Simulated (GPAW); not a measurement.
# MoI: relaxation of cell and atoms with PBE+U

Crystal: MoI.

```xyz
2
Lattice="0.0000 3.1789 3.1789 3.1789 0.0000 3.1789 3.1789 3.1789 0.0000" Properties=species:S:1:pos:R:3 pbc="T T T"
Mo    0.0000    0.0000    0.0000
I     4.7683    4.7683    4.7683
```

The cell was built by a generator and needn't be a form met in nature.

- Program: GPAW 26.7.0
- Task: relaxation of cell and atoms
- Functional: PBE
- Potentials or basis: GPAW PAW data sets (gpaw-data 1.2.1)
- Cutoff: 600 eV
- Basis: pw
- k mesh: 7 × 7 × 7
- Occupations: fermi-dirac, width 0.05 eV
- Spin: no spin polarisation
- Hubbard terms: Mo d U = 6 eV
- Maxiter: 150
- Optimizer: BFGS
- Fmax: 0.02 eV/Å
- Max steps: 60
- Convergence: density=1e-05 forces=0.0001

- Relaxed volume: 36.41 Å³/atom
- Relaxed cell: a = 4.687 Å, b = 4.687 Å, c = 4.687 Å, α = 60.00°, β = 60.00°, γ = 60.00°
- Space group after relaxing (to 0.05 Å): F-43m (No. 216)
- Energy gained by relaxing: 59.3 meV/atom
- Ionic steps: 4
- Pressure after relaxing: 0.0 GPa
- Band gap on the k mesh: none (metal or under the smearing width)

The path:
| step | energy change (eV) | largest force (eV/Å) | pressure (GPa) | volume (Å³) |
| --- | --- | --- | --- | --- |
| 1 | 0.0000 | 0.0000 | 5.04 | 64.25 |
| 2 | -0.0384 | 0.0000 | 3.92 | 65.65 |
| 3 | -0.1152 | 0.0000 | 0.69 | 71.39 |
| 4 | -0.1187 | 0.0000 | 0.02 | 72.82 |

Final structure:
```
Mo I
1.0
     0.00000    3.31435    3.31435
     3.31435    0.00000    3.31435
     3.31435    3.31435    0.00000
Mo I
1 1
Direct
  0.00000 0.00000 0.00000
  0.75000 0.75000 0.75000
```

Levels at points of the mesh, in eV from the Fermi level:
```
           k point  band 7  band 8  band 9  band 10  band 11  band 12  band 13  band 14
(0.00, 0.00, 0.00)   -5.18   -5.18   -5.08    -5.08    -0.91     3.07     3.07     3.07
```

Wall time 92 s on 1 thread of Arm Neoverse V1 (shared host), peak memory 0.23 GiB.

Caveat: the real-space grid changes only in steps as the cell moves; an odd number of electrons without spin polarisation forces a metal; a magnetic or distorted state may lie lower; U without spin polarisation on a metal has little footing. The run has no spin-orbit coupling, so splittings on I are missing.
